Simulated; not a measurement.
# MnNb2: one candidate structure

Where does MnNb2 go from the start given, cadmium chloride type (R-3m, No. 166)?

Computed with an electronic-structure code (DFT PBE, scalar-relativistic, plane waves, PAW, unless a step's input says otherwise).

## 1. The system as given

The structure is trigonal, space group R-3m (No. 166). Conventional cell: a = 3.283 Å, b = 3.283 Å, c = 14.875 Å, α = 90.00°, β = 90.00°, γ = 120.00°. Mn (site symmetry -3m) has 6 Nb at 2.27 Å as nearest neighbours. Nb (site symmetry 3m) is surrounded by 3 Mn at 2.27 Å.

As a file:

```
CELL_PARAMETERS angstrom
1.64171 0.94784 4.95839
-1.64171 0.94784 4.95839
0.00000 -1.89569 4.95839
ATOMIC_POSITIONS crystal
Mn 0.00000 0.00000 0.00000
Nb 0.75000 0.75000 0.75000
Nb 0.25000 0.25000 0.25000
```

## 2. Quick check of gap, pressure and forces

Contents of input.yaml:

```yaml
crystal:
  lattice:
    - [1.6417124023, 0.9478430974, 4.958391426]
    - [-1.6417124023, 0.9478430974, 4.958391426]
    - [0.0, -1.8956861947, 4.958391426]
  atoms:
    - { symbol: Mn, position: [0.0, 0.0, 0.0], spin: 4.0 }
    - { symbol: Nb, position: [0.75, 0.75, 0.75] }
    - { symbol: Nb, position: [0.25, 0.25, 0.25] }
basis:
  ecutwfc: 420
kpoints:
  mp_grid: { grid: [6, 6, 6] }
hamiltonian:
  xc: pbe
scf:
  occupations: { method: gaussian, width: 0.1 }
  lower_state_search: "off"
output:
  forces: true
  stress: true
  eigenvalues: true
  populations: true
magnetization:
  spin_polarized: true
```

Launch:

```sh
$ dft run input.yaml --threads 1 --pin off --max-ram 2560MiB --backend cpu --events-out ev --progress --plain --runs-dir out
```

Log (excerpt; [...] marks lines left out):

```text
Warning: RAYON_NUM_THREADS=1 ignored (pool sized by the plan → 1); use --threads N
[...]
Pseudopotentials: kind: paw
Pseudopotential: Mn, paw, valence charge 15, recommended cutoff 420 eV (normal), Mn.paw
Pseudopotential: Nb, paw, valence charge 13, recommended cutoff 420 eV (normal), Nb.paw
Functional definition: PBE
[...]
Crystal: 3 atoms, lattice volume = 46.294 Å³
Basis set: ecut = 420 eV, 923 PW (Γ), FFT grids on a1−a3, a2−a3, a3, exchange–correlation on 48×48×72 points (8 copies of the dense FFT grid, shifted against one another)
Bands: 27, of which v1, the nominal top of the filled ones, is band 21 counted from 1 (20 counted from 0)
Symmetry: 12 space group operations
Space group: R-3m (ITA 166), of the structure as read, at distance tolerance 3.6e-5 Å
Magnetic group: BNS 166.97 (UNI 1327), of the structure as read, at distance tolerance 3.6e-5 Å
[...]
WARN: the starting moments were not kept: the SCF closed with an absolute magnetisation of 1.5e-5 μB, where they sum to 4 μB in size (1 site). That is at most 0.1 of that sum. Measured as dr2_m measures the in/out step, that magnetisation stands 4.0e-11 eV from none, at or under the [...]
Free energy (F): -13000.637405 eV
[...]
E sigma→0 (E₀):  -13000.628568 eV
Entropy (-TS):   -0.017674 eV (-5.891 meV/atom)
Fermi energy:    18.941407 eV
[...]
--- Forces (eV/Å), atoms counted from 1 ---
  atom   1  Mn     0.00000000     0.00000000    -0.00000000
  atom   2  Nb     0.00000000     0.00000000     3.42602882
  atom   3  Nb    -0.00000000    -0.00000000    -3.42602882
[...]
--- Stress (GPa, compression-positive) ---
       42.129229       0.000000      -0.000000
        0.000000      42.129229      -0.000000
       -0.000000      -0.000000      22.139982
  P = ⅓ Tr σ = 35.4661 GPa (354.661 kbar)
--- Band table (eV; the first three rows and the last of 64) ---
[...]
--- Löwdin populations: 3 sites ---
  site symbol       q [e]    m [muB]
     0     Mn     14.8912     0.0000
     1     Nb     12.9620    -0.0000
     2     Nb     12.9620    -0.0000
  spilling = 0.004506 (of n_electrons = 41.000000)
```

It took 4.2 s on 1 thread of Intel Xeon 6975P-C (Granite Rapids), shared host; peak memory 0.39 GiB.

By site:

| atom | Löwdin electrons |
| --- | --- |
| Mn1 | 14.89 |
| Nb2 | 12.96 |
| Nb3 | 12.96 |

The Löwdin counts miss 0.18 of the 41 electrons, which the atomic orbitals do not span, so they are no charges.

The probe gives pressure 35.5 GPa, largest force 3.43 eV/Å, gap on this mesh none (metal). With stress or forces this large, a rough relaxation on a coarse mesh goes ahead of the careful one.

## 3. Rough relaxation on the coarse mesh

Edit input.yaml of step 2 so:

```diff
@@ -6,3 +6,3 @@
   atoms:
-    - { symbol: Mn, position: [0.0, 0.0, 0.0], spin: 4.0 }
+    - { symbol: Mn, position: [0.0, 0.0, 0.0] }
     - { symbol: Nb, position: [0.75, 0.75, 0.75] }
@@ -22,4 +22,6 @@
   eigenvalues: true
-  populations: true
-magnetization:
-  spin_polarized: true
+relax:
+  adjacent_minimum: "off"
+  f_tol: 0.04
+  max_steps: 70
+  cell: { stress_tol: 0.4 }
```

Launch:

```sh
$ dft run input.yaml --threads 1 --pin off --max-ram 2560MiB --backend cpu --events-out ev --progress --plain --runs-dir out
```

Log:

```text
Warning: RAYON_NUM_THREADS=1 ignored (pool sized by the plan → 1); use --threads N
basis.fft_grid_basis auto: the FFT boxes are laid along the combinations [[1, 0, -1], [0, 1, -1], [0, 0, 1]] of the cell's own vectors, 3.283, 3.283 and 5.308 Å long. The dense box has 24×24×36 points. Along the cell's own vectors, as sized, it would have 36×36×36, 2.25 times as many. Of the 12 symmetry operations that the crystal satisfies within crystal.symmetry.tolerance (time reversal apart; of a slab, those that keep its plane) the dense box along the cell's own vectors carries 12, and the one as laid loses 8 of those. basis.fft_grid_basis: typed keeps the cell's own vectors: state it where this run's energies or levels are differenced outside the engine with another run's, or held beside a run that keeps those vectors.
Engine: dft, x86_64-unknown-linux-gnu
[... 4 set-up lines as earlier in the session ...]
  parameter kappa = 0.804
  parameter beta = 0.06672455060314922
  exchange = pbe_x(kappa = kappa, mu = beta*pi^2/3)
  correlation = pbe_c(beta = beta)
Crystal: 3 atoms, lattice volume = 46.294 Å³
Basis set: ecut = 420 eV, 923 PW (Γ), FFT grids on a1−a3, a2−a3, a3, exchange–correlation on 48×48×72 points (8 copies of the dense FFT grid, shifted against one another)
Bands: 25, of which v1, the nominal top of the filled ones, is band 21 counted from 1 (20 counted from 0)
[... 2 set-up lines as earlier in the session ...]
k-points: 32 of 216
Non-local potential: Mn, projectors of the file, l = 0: 3, l = 1: 2, l = 2: 3, l = 3: 1
Non-local potential: Nb, projectors of the file, l = 0: 3, l = 1: 2, l = 2: 2, l = 3: 1
PAW form: soft (Blöchl's): semilocal exchange-correlation on the pseudo side does not see the compensation charge
PAW one-centre angular grid: Mn, 590 points (default); XC on 64 Gauss nodes
PAW one-centre angular grid: Nb, 590 points (default); XC on 64 Gauss nodes
Initial density: superposition of atomic densities (neutral atoms: chi_scale 0, normalization atom), corrected by the library's trained network
Initial wavefunctions: pseudopotential atomic-orbital guess
Functional: x = pbe(κ = 0.804, μ = 0.2195149727645171), c = pbe(β = 0.06672455060314922)
SCF iter   1: F=—  HF=-13000.667994 eV  |F-HF|=—  |Δ(HF+E_count)|=         —  Δρ=1.64e-2  dr2=1.72e-1  ethr=1.77e-3  ⟨swp⟩=4.9  Hψ=2970  notcnv=0
preconditioner: auto → Kerker (q_TF=auto, 2.674 Å⁻¹)  [metal: Δε(μ)=0.070 eV  Ē_g=4.112 eV  σ=0.100 eV  W_gap=0.38  n_scr=16 (ndim 8)  ℏωp=22.5 eV  f_vac=0.000  D(μ)=3.21/eV (n_scr^D=28)]
SCF iter   2: F=—  HF=-13000.649390 eV  |F-HF|=—  |Δ(HF+E_count)|=   1.86e-2  Δρ=9.09e-3  dr2=6.50e-2  ethr=4.20e-4  ⟨swp⟩=1.1  Hψ=1058  notcnv=0
SCF iter   3: F=—  HF=-13000.637552 eV  |F-HF|=—  |Δ(HF+E_count)|=   1.18e-2  Δρ=1.05e-3  dr2=8.61e-4  ethr=1.59e-4  ⟨swp⟩=2.2  Hψ=1028  notcnv=0
SCF iter   4: F=—  HF=-13000.637419 eV  |F-HF|=—  |Δ(HF+E_count)|=   1.33e-4  Δρ=3.74e-4  dr2=7.20e-5  ethr=2.10e-6  ⟨swp⟩=2.0  Hψ=1073  notcnv=0
SCF iter   5: F=—  HF=-13000.637406 eV  |F-HF|=—  |Δ(HF+E_count)|=   1.32e-5  Δρ=1.27e-4  dr2=8.92e-6  ethr=1.76e-7  ⟨swp⟩=2.0  Hψ=1064  notcnv=0
SCF iter   6: F=—  HF=-13000.637405 eV  |F-HF|=—  |Δ(HF+E_count)|=   4.22e-7  Δρ=2.88e-5  dr2=3.37e-7  ethr=2.17e-8  ⟨swp⟩=1.4  Hψ=901  notcnv=0
SCF iter   7: F=-13000.637405 eV  HF=-13000.637405 eV  |F-HF|=3.11e-8  |Δ(HF+E_count)|=   1.66e-8  Δρ=1.02e-5  dr2=5.68e-8  ethr=2.44e-10  ⟨swp⟩=5.5  Hψ=3446  notcnv=0
SCF 1 converged in 7 iterations: F = -13000.637405 eV  dr2 = 5.68e-8
relax step   1: F+E_penalty+E_count = -13000.63740524 eV  Δ(F+E_penalty+E_count) = +0.000e0 eV  max|allowed force component| = 3.426e0 eV/Å  Δτ_max = 0.0000 Å  P = +35.466 GPa  Ω = 46.294 Å³  (7 SCF iters, dr2 threshold 1.00e-7 eV, accepted)
Crystal: 3 atoms, lattice volume = 50.415 Å³
Basis set: ecut = 420 eV, 977 PW (Γ), FFT grids on a1−a3, a2−a3, a3, exchange–correlation on 48×48×72 points (8 copies of the dense FFT grid, shifted against one another)
Initial density: handed on by an earlier stage of this run
Initial wavefunctions: those handed on with the density
SCF iter   1: F=—  HF=-13002.056914 eV  |F-HF|=—  |Δ(HF+E_count)|=         —  Δρ=9.58e-2  dr2=7.11e0  ethr=3.10e-3  ⟨swp⟩=7.8  Hψ=4345  notcnv=0
preconditioner: auto → Kerker (q_TF=auto, 2.636 Å⁻¹)  [metal: Δε(μ)=0.038 eV  Ē_g=3.602 eV  σ=0.100 eV  W_gap=0.21  n_scr=16 (ndim 8)  ℏωp=21.6 eV  f_vac=0.000  D(μ)=3.44/eV (n_scr^D=28)]
SCF iter   2: F=—  HF=-13001.807535 eV  |F-HF|=—  |Δ(HF+E_count)|=   2.49e-1  Δρ=4.58e-2  dr2=1.79e0  ethr=3.10e-3  ⟨swp⟩=2.0  Hψ=1185  notcnv=0  defer=1
SCF iter   3: F=—  HF=-13001.709848 eV  |F-HF|=—  |Δ(HF+E_count)|=   9.77e-2  Δρ=6.44e-3  dr2=4.11e-2  ethr=3.10e-3  ⟨swp⟩=2.2  Hψ=1057  notcnv=0  defer=1
SCF iter   4: F=—  HF=-13001.707984 eV  |F-HF|=—  |Δ(HF+E_count)|=   1.86e-3  Δρ=1.60e-3  dr2=7.95e-4  ethr=1.00e-4  ⟨swp⟩=1.5  Hψ=907  notcnv=0  defer=1
SCF iter   5: F=—  HF=-13001.707936 eV  |F-HF|=—  |Δ(HF+E_count)|=   4.79e-5  Δρ=2.44e-4  dr2=2.44e-5  ethr=1.94e-6  ⟨swp⟩=2.0  Hψ=1406  notcnv=0  defer=1
SCF iter   6: F=—  HF=-13001.707940 eV  |F-HF|=—  |Δ(HF+E_count)|=   3.77e-6  Δρ=1.28e-4  dr2=1.00e-5  ethr=5.94e-8  ⟨swp⟩=2.0  Hψ=1391  notcnv=0  defer=1
SCF iter   7: F=—  HF=-13001.707939 eV  |F-HF|=—  |Δ(HF+E_count)|=   6.78e-7  Δρ=5.38e-5  dr2=1.59e-6  ethr=2.45e-8  ⟨swp⟩=1.6  Hψ=839  notcnv=0  defer=1
SCF iter   8: F=-13001.707939 eV  HF=-13001.707939 eV  |F-HF|=9.79e-8  |Δ(HF+E_count)|=   1.11e-7  Δρ=1.77e-5  dr2=2.01e-7  ethr=7.32e-10  ⟨swp⟩=7.1  Hψ=4155  notcnv=0
SCF 2 converged in 8 iterations: F = -13001.707939 eV  dr2 = 2.01e-7
relax step   2: F+E_penalty+E_count = -13001.70793914 eV  Δ(F+E_penalty+E_count) = -1.071e0 eV  max|allowed force component| = 7.926e-1 eV/Å  Δτ_max = 0.0842 Å  P = +7.482 GPa  Ω = 50.415 Å³  energy of the carried Pulay correction = -1.031e-3 eV  (8 SCF iters, dr2 threshold 3.00e-7 eV, accepted)
Crystal: 3 atoms, lattice volume = 50.680 Å³
Basis set: ecut = 420 eV, 987 PW (Γ), FFT grids on a1−a3, a2−a3, a3, exchange–correlation on 48×48×72 points (8 copies of the dense FFT grid, shifted against one another)
iter 1 solved again at ethr=7.73e-4 eV; its pass at ethr=3.10e-3 eV (dr2=3.17e-1 eV) is discarded
SCF iter   1: F=—  HF=-13002.011194 eV  |F-HF|=—  |Δ(HF+E_count)|=         —  Δρ=2.17e-2  dr2=3.21e-1  ethr=7.73e-4  ⟨swp⟩=1.0  Hψ=5593  notcnv=0
preconditioner: auto → Kerker (q_TF=auto, 2.634 Å⁻¹)  [metal: Δε(μ)=0.068 eV  Ē_g=3.597 eV  σ=0.100 eV  W_gap=0.36  n_scr=14 (ndim 8)  ℏωp=21.5 eV  f_vac=0.000  D(μ)=2.08/eV (n_scr^D=16)]
SCF iter   2: F=—  HF=-13001.999338 eV  |F-HF|=—  |Δ(HF+E_count)|=   1.19e-2  Δρ=9.24e-3  dr2=6.51e-2  ethr=7.73e-4  ⟨swp⟩=2.3  Hψ=927  notcnv=0
preconditioner: auto → none  [insulator: Δε(μ)=0.107 eV  Ē_g=3.599 eV  σ=0.100 eV  W_gap=0.55  n_scr=14 (ndim 8)  ℏωp=21.5 eV  f_vac=0.000  D(μ)=2.11/eV (n_scr^D=22)  ε∞_Penn≈36.7]
SCF iter   3: F=—  HF=-13001.996400 eV  |F-HF|=—  |Δ(HF+E_count)|=   2.94e-3  Δρ=2.25e-3  dr2=3.11e-3  ethr=1.59e-4  ⟨swp⟩=2.1  Hψ=1345  notcnv=0
SCF iter   4: F=—  HF=-13001.995410 eV  |F-HF|=—  |Δ(HF+E_count)|=   9.90e-4  Δρ=6.63e-4  dr2=3.98e-4  ethr=7.59e-6  ⟨swp⟩=2.5  Hψ=1568  notcnv=0
SCF iter   5: F=—  HF=-13001.995380 eV  |F-HF|=—  |Δ(HF+E_count)|=   2.99e-5  Δρ=2.92e-4  dr2=3.31e-5  ethr=9.72e-7  ⟨swp⟩=2.0  Hψ=1096  notcnv=0
SCF iter   6: F=—  HF=-13001.995385 eV  |F-HF|=—  |Δ(HF+E_count)|=   5.15e-6  Δρ=6.74e-5  dr2=2.07e-6  ethr=8.07e-8  ⟨swp⟩=2.4  Hψ=1322  notcnv=0
SCF iter   7: F=-13001.995385 eV  HF=-13001.995385 eV  |F-HF|=2.50e-8  |Δ(HF+E_count)|=   1.69e-7  Δρ=9.61e-6  dr2=3.75e-8  ethr=7.32e-10  ⟨swp⟩=7.7  Hψ=4525  notcnv=0
SCF 3 converged in 7 iterations: F = -13001.995385 eV  dr2 = 3.75e-8
relax step   3: F+E_penalty+E_count = -13001.99538507 eV  Δ(F+E_penalty+E_count) = -2.874e-1 eV  max|allowed force component| = 2.331e-1 eV/Å  Δτ_max = 0.0417 Å  P = +3.616 GPa  Ω = 50.680 Å³  energy of the carried Pulay correction = -1.094e-3 eV  (7 SCF iters, dr2 threshold 3.00e-7 eV, accepted)
[... from here on, the SCF cycles and remarks between the steps are left out ...]
relax step   4: F+E_penalty+E_count = -13002.25539490 eV  Δ(F+E_penalty+E_count) = -2.600e-1 eV  max|allowed force component| = 1.493e-1 eV/Å  Δτ_max = 0.0419 Å  P = -0.274 GPa  Ω = 51.960 Å³  energy of the carried Pulay correction = -1.395e-3 eV  (7 SCF iters, dr2 threshold 3.00e-7 eV, accepted)
relax step   5: F+E_penalty+E_count = -13002.37100078 eV  Δ(F+E_penalty+E_count) = -1.156e-1 eV  max|allowed force component| = 1.873e-1 eV/Å  Δτ_max = 0.0164 Å  P = +0.842 GPa  Ω = 51.548 Å³  energy of the carried Pulay correction = -1.299e-3 eV  (7 SCF iters, dr2 threshold 3.00e-7 eV, accepted)
relax step   6: F+E_penalty+E_count = -13002.36175634 eV  Δ(F+E_penalty+E_count) = +9.244e-3 eV  max|allowed force component| = 1.639e-3 eV/Å  Δτ_max = 0.0349 Å  P = -1.928 GPa  Ω = 52.388 Å³  energy of the carried Pulay correction = -1.494e-3 eV  (9 SCF iters, dr2 threshold 3.00e-7 eV, rejected (line search))
relax step   7: F+E_penalty+E_count = -13002.38921972 eV  Δ(F+E_penalty+E_count) = -1.822e-2 eV  max|allowed force component| = 3.852e-2 eV/Å  Δτ_max = 0.0215 Å  P = -0.386 GPa  Ω = 51.987 Å³  energy of the carried Pulay correction = -1.402e-3 eV  (11 SCF iters, accepted)
relax step   8: F+E_penalty+E_count = -13002.38942521 eV  Δ(F+E_penalty+E_count) = -2.055e-4 eV  max|allowed force component| = 8.057e-4 eV/Å  Δτ_max = 0.0021 Å  P = +0.069 GPa  Ω = 51.874 Å³  energy of the carried Pulay correction = -1.375e-3 eV  (6 SCF iters, dr2 threshold 3.00e-7 eV, accepted)
relax step   9: F+E_penalty+E_count = -13002.43463559 eV  Δ(F+E_penalty+E_count) = -4.521e-2 eV  max|allowed force component| = 7.259e-3 eV/Å  Δτ_max = 0.0000 Å  P = +1.460 GPa  Ω = 51.874 Å³  stress off target by 2.13e0 GPa  SCF on the basis re-selected at this cell (its energy is not comparable with the rows above)  (7 SCF iters)
relax step  10: F+E_penalty+E_count = -13002.44334019 eV  Δ(F+E_penalty+E_count) = -8.705e-3 eV  max|allowed force component| = 1.402e-2 eV/Å  Δτ_max = 0.0065 Å  P = +0.438 GPa  Ω = 52.273 Å³  energy of the carried Pulay correction = -7.653e-5 eV  (6 SCF iters, dr2 threshold 3.00e-7 eV, accepted)
relax step  11: F+E_penalty+E_count = -13002.44447107 eV  Δ(F+E_penalty+E_count) = -1.131e-3 eV  max|allowed force component| = 8.961e-4 eV/Å  Δτ_max = 0.0034 Å  P = +0.041 GPa  Ω = 52.440 Å³  energy of the carried Pulay correction = -1.105e-4 eV  (6 SCF iters, dr2 threshold 3.00e-7 eV, accepted)
iter 1 solved again at ethr=1.87e-7 eV; its pass at ethr=3.10e-3 eV (dr2=7.67e-5 eV) is discarded
SCF iter   1: F=—  HF=-13002.444571 eV  |F-HF|=—  |Δ(HF+E_count)|=         —  Δρ=4.55e-5  dr2=1.14e-7  ethr=1.87e-7  ⟨swp⟩=3.0  Hψ=5264  notcnv=0
preconditioner: auto → Kerker (q_TF=auto, 2.619 Å⁻¹)  [metal: Δε(μ)=0.042 eV  Ē_g=3.549 eV  σ=0.100 eV  W_gap=0.23  n_scr=14 (ndim 8)  ℏωp=21.1 eV  f_vac=0.000  D(μ)=2.94/eV (n_scr^D=22)]
SCF iter   2: F=—  HF=-13002.444572 eV  |F-HF|=—  |Δ(HF+E_count)|=   1.06e-6  Δρ=2.36e-5  dr2=3.05e-8  ethr=2.79e-10  ⟨swp⟩=2.0  Hψ=1287  notcnv=0
iter 3 did not close the SCF: its close was put off for the readings that it lacked (scf_convergence_deferred on its scf_iter line)
SCF iter   3: F=-13002.444572 eV  HF=-13002.444572 eV  |F-HF|=6.11e-10  |Δ(HF+E_count)|=   3.93e-7  Δρ=1.69e-6  dr2=9.71e-10  ethr=7.43e-11  ⟨swp⟩=2.5  Hψ=1400  notcnv=0
iter 4 did not close the SCF: its close was put off for the readings that it lacked (scf_convergence_deferred on its scf_iter line)
SCF iter   4: F=-13002.444572 eV  HF=-13002.444572 eV  |F-HF|=2.18e-11  |Δ(HF+E_count)|=  7.39e-10  Δρ=4.68e-7  dr2=2.04e-10  ethr=2.37e-12  ⟨swp⟩=2.2  Hψ=1011  notcnv=0
iter 5 did not close the SCF: its close was put off for the readings that it lacked (scf_convergence_deferred on its scf_iter line)
SCF iter   5: F=-13002.444572 eV  HF=-13002.444572 eV  |F-HF|=2.18e-11  |Δ(HF+E_count)|=  1.09e-11  Δρ=2.21e-7  dr2=3.15e-11  ethr=1.00e-12  ⟨swp⟩=1.2  Hψ=806  notcnv=0
SCF iter   6: F=-13002.444572 eV  HF=-13002.444572 eV  |F-HF|=1.82e-12  |Δ(HF+E_count)|=  7.28e-12  Δρ=1.16e-7  dr2=5.72e-12  ethr=1.00e-12  ⟨swp⟩=2.0  Hψ=2342  notcnv=0
SCF 12 converged in 6 iterations: F = -13002.444572 eV  dr2 = 5.72e-12
relax step  12: F+E_penalty+E_count = -13002.44457224 eV  Δ(F+E_penalty+E_count) = -1.012e-4 eV  max|allowed force component| = 8.323e-4 eV/Å  Δτ_max = 0.0000 Å  P = +0.038 GPa  Ω = 52.440 Å³  stress off target by 7.87e-2 GPa  SCF on the basis re-selected at this cell (its energy is not comparable with the rows above)  (6 SCF iters)
basis re-selected at this cell: Δ(F+E_penalty+E_count) = -1.012e-4 eV, ΔP = -0.003 GPa vs the last step (what re-selecting the basis moved, of the pressure what is left beyond the Pulay correction that the steps carried, after the strain that the cell walked since its last selection, with what the two solves' SCF thresholds leave and, on support functions, any second-order correction that the steps lacked; it is no measure of the basis error at this ecutwfc). This SCF's stress stands 7.87e-2 GPa from its target on what of the cell is left free (relax.cell.stress_tol is 4.00e-1 GPa) and its largest allowed force component is 8.32e-4 eV/Å (relax.f_tol is 4.00e-2 eV/Å): within both
SCF converged after 6 iterations
Free energy (F): -13002.444572 eV
Harris-Foulkes:  -13002.444572 eV  (|F-HF|=1.82e-12)
Internal energy: -13002.429880 eV  (E = F + TS)
E sigma→0 (E₀):  -13002.437226 eV
Entropy (-TS):   -0.014692 eV (-4.897 meV/atom)
Fermi energy:    16.121234 eV
--- Per-component energies (eV) ---
  E_band       = -400.736628
  E_kinetic    = 1099.501918
  E_local      = -3822.247641  (includes V_loc(G=0)·N_el)
  E_nonlocal   = 478.419285
  E_hartree    = 1464.197415
  E_xc         = -466.129612
  E_vxc        = -573.280659  (∫ρ·V_xc dr)
  E_paw        = -7444.952246  (= ΣΔE_a)
  E_vpaw       = -511.524443  (= ΣTr[D̂ρ^β])
  E_aug_tail   = 0.000004  (compensation charges beyond the density's cutoff)
  E_ewald      = -4311.219002
  E_smearing   = -0.014692  (= −TS)
  E_closure    = 0.000000  (closes the sum)
  Σ components = -13002.444572   (vs F -13002.444572, Δ=0.00e0)
--- Forces (eV/Å), atoms counted from 1 ---
  atom   1  Mn    -0.00000000     0.00000000    -0.00000000
  atom   2  Nb    -0.00000000     0.00000000     0.00083226
  atom   3  Nb     0.00000000    -0.00000000    -0.00083226
  max |Σ_I F_I| component: 4.63e-18 eV/Å
--- Stress (GPa, compression-positive) ---
        0.078699      -0.000000       0.000000
       -0.000000       0.078699      -0.000000
        0.000000      -0.000000      -0.042446
  P = ⅓ Tr σ = 0.0383 GPa (0.383 kbar)
--- Band table (eV; the first three rows and the last of 32) ---
  k-point 0: bands = ["-62.5045", "-38.5076", "-38.3344", "-31.3476", "-31.3476", "-31.2261", "-14.8640", "-14.7008", "-14.7008", "-14.3163", "-14.3163", "-14.1845", "10.0375", "12.8476", "12.8476", "13.2015", "14.5024", "14.5024", "14.7700", "14.7700", "15.3012", "17.8172", "17.8172", "19.3939", "20.6120"]
  k-point 1: bands = ["-62.5044", "-38.4974", "-38.3450", "-31.3483", "-31.3445", "-31.2281", "-14.8171", "-14.6820", "-14.6798", "-14.3662", "-14.3444", "-14.2320", "10.5588", "12.9073", "13.1775", "13.4922", "14.0913", "14.5535", "15.0442", "15.1297", "15.2597", "17.6842", "17.6862", "19.1612", "19.6336"]
  k-point 2: bands = ["-62.5042", "-38.4669", "-38.3763", "-31.3498", "-31.3381", "-31.2319", "-14.6954", "-14.6366", "-14.6228", "-14.4719", "-14.4158", "-14.3554", "11.8920", "13.2087", "13.7329", "14.0085", "14.2707", "14.6873", "14.9439", "15.3420", "15.7198", "16.8968", "17.4699", "18.4772", "18.6696"]
  k-point 31: bands = ["-62.5045", "-38.4374", "-38.4075", "-31.3478", "-31.3478", "-31.2222", "-14.5538", "-14.5276", "-14.5196", "-14.5196", "-14.5048", "-14.5048", "12.3372", "12.8396", "13.8486", "13.8486", "14.0853", "14.0853", "14.1727", "15.8611", "15.8611", "17.0547", "17.0547", "17.3243", "18.9139"]
--- Relaxed structure (10 steps of the walk, 9 accepted, 2 SCFs on fresh bases) ---
  F+E_penalty+E_count = -13002.44457224 eV   max|allowed force component| = 8.323e-4 eV/Å   (the final SCF, on the basis selected at the relaxed cell)
  cell:  # Å, volume = 52.4399 Å³
    - [1.9432553058782474, 1.1219389739664494, 4.00877322834453]
    - [-1.9432553058782474, 1.1219389739664494, 4.00877322834453]
    - [-5.7603771417832174e-33, -2.2438779478924746, 4.008773228355843]
  atoms:
    - { symbol: Mn, position: [-3.109831980975481e-19, -3.1098319809754724e-19, -3.109831981057497e-19] }
    - { symbol: Nb, position: [0.7522966020958213, 0.7522966020958213, 0.7522966020958212] }
    - { symbol: Nb, position: [0.24770339790417875, 0.24770339790417875, 0.2477033979041787] }
```

Run time: 16 s. Hardware: 1 thread of Intel Xeon 6975P-C (Granite Rapids), shared host; peak memory 0.39 GiB.

Step by step:

| step | E - E(step 1) (eV/cell) | largest force component (eV/Å) | pressure (GPa) | volume (Å³) |
| --- | --- | --- | --- | --- |
| 1 | 0.0000 | 3.4262 | 35.47 | 46.29 |
| 2 | -1.0705 | 0.7926 | 7.48 | 50.42 |
| 3 | -1.3580 | 0.2331 | 3.62 | 50.68 |
| 4 | -1.6180 | 0.1493 | -0.27 | 51.96 |
| 5 | -1.7336 | 0.1873 | 0.84 | 51.55 |
| 6 | -1.7244 | 0.0016 | -1.93 | 52.39 |
| 7 | -1.7518 | 0.0385 | -0.39 | 51.99 |
| 8 | -1.7520 | 0.0008 | 0.07 | 51.87 |
| 9 | -1.7972 | 0.0073 | 1.46 | 51.87 |
| 10 | -1.8059 | 0.0140 | 0.44 | 52.27 |
| 11 | -1.8071 | 0.0009 | 0.04 | 52.44 |
| 12 | -1.8072 | 0.0008 | 0.04 | 52.44 |

Step 1 is the start. Steps 9, 12 each repeat the geometry before them on a plane-wave basis chosen anew, so the energy can jump there without any move. Step 6 was tried and not accepted.

Lengths and angles in the start's conventional setting:

|  | before | after | change |
| --- | --- | --- | --- |
| a (Å) | 3.283 | 3.887 | +18.4 % |
| b (Å) | 3.283 | 3.887 | +18.4 % |
| c (Å) | 14.875 | 12.026 | -19.2 % |
| volume (Å³/atom) | 15.43 | 17.48 | +13.3 % |
| shortest distance (Å) | 2.265 | 2.469 | +9.0 % |
| space group (0.01 Å) | R-3m | R-3m | same |

Forces and stress were held to the start's 12 operations: a distortion of lower symmetry was not tested.

(Part 1 of 2 ends here.)
